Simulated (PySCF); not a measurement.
# At³⁺ (triplet) with other numerical set-ups

The method stays; parts of the set-up, such as the basis or the Hamiltonian, are changed.

Method: each script names its method and basis; program: PySCF 2.14.0.

2 further runs of the same task are left out: 1 for a known fault of the program, 1 that didn't finish.

## 1. The atom

At³⁺ (triplet): 1 atom, charge 3, spin multiplicity 3.

## 2. The run that the others are compared with

Input file input.py:

```python
from pyscf import gto, scf, mp

mol = gto.M(
    atom='At 0 0 0',
    basis='def2-svpd',
    ecp={'At': 'def2-svpd'},
    charge=3,
    spin=2,
    verbose=4,
)
mf = scf.UHF(mol)
mf.kernel()
mp.MP2(mf, frozen=4).kernel()
mf.dip_moment()
print('orbital energies (hartree):', [e[max(0, n-3):n+3].round(4) for e, n in zip(mf.mo_energy, mol.nelec)])
```

Started as:

```bash
> OMP_NUM_THREADS=1 python input.py
```

The log of this run is left out.

Base result: E(SCF) = -259.376501 Eh, 7 cycles, E(MP2) − E(SCF) = -0.04320 Eh, ⟨S²⟩ = 2.005.

The triplet is typed in the script; nothing here shows that it is the ground state.

## 3. Cartesian functions on

Variant 1 changes Cartesian functions: off → on.

input.py: that of step 2 with these lines changed.

```diff
@@ -8,2 +8,3 @@
     spin=2,
+    cart=True,
     verbose=4,
```

Started as:

```bash
> OMP_NUM_THREADS=1 python input.py
```

The log of the run:

```text
PySCF version 2.14.0

[INPUT] verbose = 4
[INPUT] num. atoms = 1
[INPUT] num. electrons = 22
[INPUT] charge = 3
[INPUT] spin (= nelec alpha-beta = 2S) = 2
[INPUT] symmetry False subgroup None
[INPUT] Mole.unit = angstrom
[INPUT] Cartesian GTO integrals (6d 10f)
[INPUT] Symbol           X                Y                Z      unit          X                Y                Z       unit  Magmom
[INPUT]  1 At     0.000000000000   0.000000000000   0.000000000000 AA    0.000000000000   0.000000000000   0.000000000000 Bohr   0.0

nuclear repulsion = 0
number of shells = 13
number of NR pGTOs = 77
number of NR cGTOs = 38
basis = def2-svpd
ecp = {'At': 'def2-svpd'}

******** <class 'pyscf.scf.uhf.UHF'> ********
method = UHF
initial guess = minao
damping factor = 0
level_shift factor = 0
DIIS = <class 'pyscf.scf.diis.CDIIS'>
diis_start_cycle = 1
diis_space = 8
diis_damp = 0
SCF conv_tol = 1e-09
SCF conv_tol_grad = None
SCF max_cycles = 50
direct_scf = True
direct_scf_tol = 1e-13
number electrons alpha = 12  beta = 10
Set gradient conv threshold to 3.16228e-05
init E= -226.492169428829

[... the frontier-level lines of each cycle are left out ...]

cycle= 1 E= -259.224324358798  delta_E= -32.7  |g|= 0.951  |ddm|= 12.4
cycle= 2 E= -259.374528266469  delta_E= -0.15  |g|= 0.128  |ddm|=  1.4
cycle= 3 E= -259.376801822496  delta_E= -0.00227  |g|= 0.00986  |ddm|= 0.132
cycle= 4 E= -259.376842363175  delta_E= -4.05e-05  |g|= 0.00154  |ddm|= 0.0178
cycle= 5 E= -259.376844341312  delta_E= -1.98e-06  |g|= 0.000113  |ddm|= 0.00446
cycle= 6 E= -259.376844350725  delta_E= -9.41e-09  |g|= 1.39e-05  |ddm|= 0.000338
cycle= 7 E= -259.376844350874  delta_E= -1.49e-10  |g|= 7.63e-07  |ddm|= 5.76e-05
Extra cycle  E= -259.376844350874  delta_E= -2.27e-13  |g|= 1.92e-07  |ddm|= 2.21e-06
converged SCF energy = -259.376844350874  <S^2> = 2.0051098  2S+1 = 3.0034046

******** <class 'pyscf.mp.ump2.UMP2'> ********
nocc = (np.int64(8), np.int64(6)), nmo = (34, 34)
frozen orbitals 4
E(UMP2) = -259.423095506054  E_corr = -0.0462511551798384
E(SCS-UMP2) = -259.422541009098  E_corr = -0.0456966582241317
E_corr(same-spin) = -0.0113131476827012
E_corr(oppo-spin) = -0.0349380074971372

WARN: System has nonzero charge 3; the dipole moment is origin-dependent.
Location of origin: [0. 0. 0.]

Dipole moment(X, Y, Z, Debye):  0.00000, -0.00000, -0.00000
orbital energies (hartree): [array([-1.9979, -1.3796, -1.3796, -1.0225, -0.5384, -0.5156]), array([-2.8955, -2.8955, -1.8123, -0.9774, -0.9208, -0.9208])]
```

It took 0.44 s on 1 thread of AMD EPYC 9R45, shared host.

This run: E(SCF) = -259.376844 Eh (-0.0093 eV from the base), 7 cycles, E(MP2) − E(SCF) = -0.04625 Eh, ⟨S²⟩ = 2.005.

## 4. Density fitting auto

Variant 2 changes density fitting: none → auto.

input.py: that of step 2 with these lines changed.

```diff
@@ -11,2 +11,3 @@
 mf = scf.UHF(mol)
+mf = mf.density_fit()
 mf.kernel()
```

Started as:

```bash
> OMP_NUM_THREADS=1 python input.py
```

The log of the run:

```text
[... 14 set-up lines left out, the same as in an earlier log ...]
number of NR pGTOs = 70
number of NR cGTOs = 35
[... 3 set-up lines left out, the same as in an earlier log ...]
******** <class 'pyscf.df.df_jk.DFUHF'> ********
method = DFUHF
[... 10 set-up lines left out, the same as in an earlier log ...]
direct_scf = False
[... 2 set-up lines left out, the same as in an earlier log ...]
******** <class 'pyscf.df.df.DF'> ********
auxbasis = def2-svp-jkfit
init E= -228.23789827453

[... the frontier-level lines of each cycle are left out ...]

cycle= 1 E= -259.245560976407  delta_E=  -31  |g|= 0.807  |ddm|= 8.43
cycle= 2 E= -259.375206736914  delta_E= -0.13  |g|= 0.102  |ddm|= 1.22
cycle= 3 E= -259.376424447621  delta_E= -0.00122  |g|= 0.00741  |ddm|= 0.123
cycle= 4 E= -259.376451035572  delta_E= -2.66e-05  |g|= 0.00127  |ddm|= 0.0111
cycle= 5 E= -259.3764523955  delta_E= -1.36e-06  |g|= 8.33e-05  |ddm|= 0.00359
cycle= 6 E= -259.37645240059  delta_E= -5.09e-09  |g|= 1.03e-05  |ddm|= 0.000267
cycle= 7 E= -259.376452400676  delta_E= -8.55e-11  |g|= 5.47e-07  |ddm|= 6.09e-05
Extra cycle  E= -259.376452400676  delta_E= -1.71e-13  |g|= 1.44e-07  |ddm|= 2.35e-06
converged SCF energy = -259.376452400676  <S^2> = 2.0049873  2S+1 = 3.003323

******** <class 'pyscf.mp.dfump2.DFUMP2'> ********
nocc = (np.int64(8), np.int64(6)), nmo = (31, 31)
frozen orbitals 4
E(DFUMP2) = -259.419657734447  E_corr = -0.0432053337716626
E(SCS-DFUMP2) = -259.419525393022  E_corr = -0.0430729923457882
E_corr(same-spin) = -0.0101231632848542
E_corr(oppo-spin) = -0.0330821704868084

WARN: System has nonzero charge 3; the dipole moment is origin-dependent.
Location of origin: [0. 0. 0.]

Dipole moment(X, Y, Z, Debye): -0.00000,  0.00000, -0.00000
orbital energies (hartree): [array([-1.9982, -1.3795, -1.3795, -1.0226, -0.5368, -0.5155]), array([-2.8959, -2.8959, -1.8118, -0.9778, -0.9211, -0.9211])]
```

It took 0.38 s on 1 thread of AMD EPYC 9R45, shared host.

Result: E(SCF) = -259.376452 Eh (+0.0013 eV from the base), 7 cycles, E(MP2) − E(SCF) = -0.04321 Eh, ⟨S²⟩ = 2.005.

## 5. Def2-qzvp

Variant 3 changes basis set: def2-svpd → def2-qzvp.

input.py: that of step 2 with these lines changed.

```diff
@@ -4,4 +4,4 @@
     atom='At 0 0 0',
-    basis='def2-svpd',
-    ecp={'At': 'def2-svpd'},
+    basis='def2-qzvp',
+    ecp={'At': 'def2-qzvp'},
     charge=3,
```

Started as:

```bash
> OMP_NUM_THREADS=1 python input.py
```

The log of the run:

```text
[... 13 set-up lines left out, the same as in an earlier log ...]
number of shells = 22
number of NR pGTOs = 146
number of NR cGTOs = 82
basis = def2-qzvp
ecp = {'At': 'def2-qzvp'}
[... 17 set-up lines left out, the same as in an earlier log ...]
init E= -218.562553160224

[... the frontier-level lines of each cycle are left out ...]

cycle= 1 E= -259.142380651937  delta_E= -40.6  |g|=  1.4  |ddm|= 58.6
cycle= 2 E= -259.364879145291  delta_E= -0.222  |g|= 0.319  |ddm|= 2.15
cycle= 3 E= -259.382225276626  delta_E= -0.0173  |g|= 0.0441  |ddm|= 0.424
cycle= 4 E= -259.382634578288  delta_E= -0.000409  |g|= 0.00315  |ddm|= 0.0641
cycle= 5 E= -259.382642232818  delta_E= -7.65e-06  |g|= 0.000351  |ddm|= 0.0085
cycle= 6 E= -259.382642343241  delta_E= -1.1e-07  |g|= 5.62e-05  |ddm|= 0.00066
cycle= 7 E= -259.382642346187  delta_E= -2.95e-09  |g|= 4.43e-06  |ddm|= 0.000143
cycle= 8 E= -259.3826423462  delta_E= -1.29e-11  |g|= 4.64e-07  |ddm|= 7.83e-06
Extra cycle  E= -259.3826423462  delta_E= -2.27e-13  |g|= 1.34e-07  |ddm|= 1.32e-06
converged SCF energy = -259.3826423462  <S^2> = 2.0058296  2S+1 = 3.0038839

******** <class 'pyscf.mp.ump2.UMP2'> ********
nocc = (np.int64(8), np.int64(6)), nmo = (78, 78)
frozen orbitals 4
E(UMP2) = -259.858092904491  E_corr = -0.4754505582912
E(SCS-UMP2) = -259.798908325265  E_corr = -0.41626597906522
E_corr(same-spin) = -0.178009258712561
E_corr(oppo-spin) = -0.297441299578638

WARN: System has nonzero charge 3; the dipole moment is origin-dependent.
Location of origin: [0. 0. 0.]

Dipole moment(X, Y, Z, Debye): -0.00000,  0.00000, -0.00000
orbital energies (hartree): [array([-1.9984, -1.3819, -1.3819, -1.0225, -0.534 , -0.5131]), array([-2.8975, -2.8975, -1.8124, -0.9801, -0.9225, -0.9225])]
```

Run time: 1.4 s. Hardware: 1 thread of AMD EPYC 9R45, shared host; peak memory 0.18 GiB.

Outcome: E(SCF) = -259.382642 Eh, 8 cycles, E(MP2) − E(SCF) = -0.47545 Eh, ⟨S²⟩ = 2.006.

## 6. Def2-tzvpp

Variant 4 changes basis set: def2-svpd → def2-tzvpp.

input.py: that of step 2 with these lines changed.

```diff
@@ -4,4 +4,4 @@
     atom='At 0 0 0',
-    basis='def2-svpd',
-    ecp={'At': 'def2-svpd'},
+    basis='def2-tzvpp',
+    ecp={'At': 'def2-tzvpp'},
     charge=3,
```

Started as:

```bash
> OMP_NUM_THREADS=1 python input.py
```

The log of the run:

```text
[... 13 set-up lines left out, the same as in an earlier log ...]
number of shells = 16
number of NR pGTOs = 95
number of NR cGTOs = 50
basis = def2-tzvpp
ecp = {'At': 'def2-tzvpp'}
[... 17 set-up lines left out, the same as in an earlier log ...]
init E= -223.378992528827

[... the frontier-level lines of each cycle are left out ...]

cycle= 1 E= -259.155573645637  delta_E= -35.8  |g|= 1.25  |ddm|= 8.87
cycle= 2 E= -259.367974503371  delta_E= -0.212  |g|= 0.266  |ddm|= 2.08
cycle= 3 E= -259.380601081707  delta_E= -0.0126  |g|= 0.0352  |ddm|= 0.438
cycle= 4 E= -259.380893056036  delta_E= -0.000292  |g|= 0.00283  |ddm|= 0.0514
cycle= 5 E= -259.380899250573  delta_E= -6.19e-06  |g|= 0.000276  |ddm|= 0.00756
cycle= 6 E= -259.380899318081  delta_E= -6.75e-08  |g|= 3.62e-05  |ddm|= 0.000773
cycle= 7 E= -259.380899319263  delta_E= -1.18e-09  |g|= 2.66e-06  |ddm|= 0.000131
cycle= 8 E= -259.380899319268  delta_E= -4.77e-12  |g|= 2.69e-07  |ddm|= 6.73e-06
Extra cycle  E= -259.380899319268  delta_E= -2.27e-13  |g|= 7.79e-08  |ddm|= 9.24e-07
converged SCF energy = -259.380899319268  <S^2> = 2.005683  2S+1 = 3.0037863

******** <class 'pyscf.mp.ump2.UMP2'> ********
nocc = (np.int64(8), np.int64(6)), nmo = (46, 46)
frozen orbitals 4
E(UMP2) = -259.797877913135  E_corr = -0.416978593867264
E(SCS-UMP2) = -259.743486231284  E_corr = -0.362586912016163
E_corr(same-spin) = -0.1589854622591
E_corr(oppo-spin) = -0.257993131608164

WARN: System has nonzero charge 3; the dipole moment is origin-dependent.
Location of origin: [0. 0. 0.]

Dipole moment(X, Y, Z, Debye): -0.00000, -0.00000, -0.00000
orbital energies (hartree): [array([-1.9985, -1.3814, -1.3814, -1.0232, -0.4897, -0.4897]), array([-2.8965, -2.8965, -1.8127, -0.9808, -0.9231, -0.9231])]
```

It took 0.57 s on 1 thread of AMD EPYC 9R45, shared host.

This run: E(SCF) = -259.380899 Eh, 8 cycles, E(MP2) − E(SCF) = -0.41698 Eh, ⟨S²⟩ = 2.006.

## 7. Comparison

```csv
run,E(SCF) (hartree),from base (eV),cycles,"gap, α spin (eV)",functions,after the SCF
base,-259.376501,0,7,9.71,35,"MP2 correlation -1.176 eV, core frozen"
Cartesian functions on,-259.376844,-0.0093,7,9.72,38,"MP2 correlation -1.259 eV, core frozen"
density fitting auto,-259.376452,+0.0013,7,9.71,35,"MP2 correlation -1.176 eV, core frozen"
def2-qzvp,-259.382642,-0.1671,8,9.78,82,"MP2 correlation -12.938 eV, core frozen"
def2-tzvpp,-259.380899,-0.1197,8,9.75,50,"MP2 correlation -11.347 eV, core frozen"
```

Wall time on 1 thread of AMD EPYC 9R45, shared host, start-up included: base 0.42 s; Cartesian functions on 0.44 s; density fitting auto 0.38 s; def2-qzvp 1.4 s; def2-tzvpp 0.57 s.

What this shows: The largest comparable shift of the SCF energy, -0.167 eV, comes with the run “def2-qzvp”. def2-qzvp (82 functions) gives an energy 0.17 eV lower than def2-svpd (35). def2-tzvpp (50 functions) gives an energy 0.12 eV lower than def2-svpd (35).
